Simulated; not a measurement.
# SiH3I (SMILES [SiH3]I): CAM-B3LYP/def2-TZVP (core potential)

Aim: the electronic atomisation energy of SiH3I at CAM-B3LYP/def2-TZVP (core potential), from 4 runs. 

The calculation is run with an electronic-structure code.

39 further runs of the same task are left out: 17 that didn't finish, 22 set aside as unsound or not needed.

## (1) The structure to begin with

SiH3I has 5 atoms, charge 0, and is taken as a singlet. SMILES: `[SiH3]I`. The coordinates come from a PBE0-D4/def2-TZVP relaxation.

Bond lengths: Si1–I2 2.439 Å, Si1–H3 1.481 Å, Si1–H4 1.481 Å, Si1–H5 1.481 Å. Angles: I2–Si1–H3 108.5°, I2–Si1–H4 108.5°, I2–Si1–H5 108.4°, H3–Si1–H4 110.5°, H3–Si1–H5 110.5°, H4–Si1–H5 110.5°.

## (2) A single-point energy at CAM-B3LYP/def2-TZVP (core potential)

Input file job.yaml:

```yaml
crystal:
  periodic: [false, false, false]
  atoms:
    - {symbol: Si, position_ang: [-0.165600, 0.069300, -0.077300]}
    - {symbol: I, position_ang: [1.907700, -0.923300, 0.737800]}
    - {symbol: H, position_ang: [-1.144400, 0.089000, 1.033900]}
    - {symbol: H, position_ang: [-0.671300, -0.755700, -1.198400]}
    - {symbol: H, position_ang: [0.123500, 1.447000, -0.537300]}
basis:
  gaussian:
    orbitals: def2-TZVP
hamiltonian:
  xc: {name: CAM-B3LYP}
accuracy: high
output: {orbitals: {seedname: orbitals}}
```

Command:

```sh
$ dft run job.yaml --threads 1 --pin off --max-ram 3480MiB --events-out events.jsonl --progress --plain --runs-dir runs
```

What it wrote:

```text
Warning: RAYON_NUM_THREADS=1 ignored (pool sized by the plan → 1); use --threads N
Functional definition: CAM-B3LYP
  name "CAM-B3LYP"
  parameter alpha = 0.19
  parameter beta = 0.46
  parameter omega = 0.33/bohr
  parameter ac = 0.81
  exchange = (1 - alpha - beta)*b88_x + beta*b88_x_sr(omega) + alpha*exact_x + beta*exact_x_lr(omega)
  correlation = (1 - ac)*vwn5_c + ac*lyp_c
1898 factors; integrals over basis functions are off by at most 3.7e-9 eV
413 factors; integrals over basis functions are off by at most 2.3e-9 eV
mean field evaluation 1: about -16028.5992 eV, gradient 7.0e0 eV
mean field evaluation 2: about -16028.7396 eV, gradient 2.6e0 eV
mean field evaluation 4: about -16028.7536 eV, gradient 3.0e-1 eV
mean field evaluation 8: about -16028.8114 eV, gradient 3.1e-2 eV
mean field evaluation 16: about -16028.8114 eV, gradient 9.4e-6 eV
mean field -16028.81136016 eV, -589.0479527675 hartree, gradient 3.2e-8 eV, S^2 0.000000; 0 other end points of the search recorded, 0 dependent functions left out
reference -16028.81137739 eV, -589.0479534003 hartree; 21, 21 occupied and 84, 84 virtual orbitals, 1898 factors
Total energy: -16028.81137739 eV, -589.0479534003 hartree
```

Wall time 11 s (1 thread of AMD EPYC 7R43 (Zen 3), shared host); peak memory 0.37 GiB.

## (3) The H atom

Input file in.yaml:

```yaml
crystal:
  periodic: [false, false, false]
  atoms:
    - symbol: H
      position_ang: [0.000000, 0.000000, 0.000000]
basis:
  gaussian:
    orbitals: def2-TZVP
magnetization:
  spin_polarized: true
  initial_magnetization: 1
hamiltonian:
  xc: {name: CAM-B3LYP}
accuracy: high
```

Run the same way, it converges to -0.49881 Eh (log not shown).

## (4) The I atom at the same level

Input file run.yaml:

```yaml
crystal:
  periodic: [false, false, false]
  atoms:
    - {symbol: I, position_ang: [0.000000, 0.000000, 0.000000]}
basis:
  gaussian:
    orbitals: def2-TZVP
magnetization:
  spin_polarized: true
  initial_magnetization: 1
accuracy: high
hamiltonian:
  xc: {name: CAM-B3LYP}
```

Run the same way, it converges to -297.68730 Eh (log not shown).

## (5) The Si atom at the same level

Input file input.yaml:

```yaml
crystal:
  periodic: [false, false, false]
  atoms:
    - symbol: Si
      position_ang: [0.000000, 0.000000, 0.000000]
basis:
  gaussian:
    orbitals: def2-TZVP
magnetization:
  spin_polarized: true
  initial_magnetization: 2
hamiltonian:
  xc: {name: CAM-B3LYP}
accuracy: high
```

Run the same way, it converges to -289.37687 Eh (log not shown).

## (6) Results

Level: CAM-B3LYP/def2-TZVP (core potential).

| quantity | value |
| --- | --- |
| molecule: total energy | -589.04795 Eh |
| molecule: HOMO energy | -8.97 eV |
| molecule: LUMO energy | 0.21 eV |
| molecule: HOMO–LUMO gap | 9.18 eV |
| H atom: total energy | -0.49881 Eh |
| H atom: ⟨S²⟩ | 0.750 |
| I atom: total energy | -297.68730 Eh |
| I atom: ⟨S²⟩ | 0.753 |
| Si atom: total energy | -289.37687 Eh |
| Si atom: ⟨S²⟩ | 2.005 |
| electronic atomisation energy | 13.261 eV |

In words: Taking the molecule apart into free atoms costs 13.26 eV (1280 kJ/mol), before zero-point energy and without spin-orbit coupling.
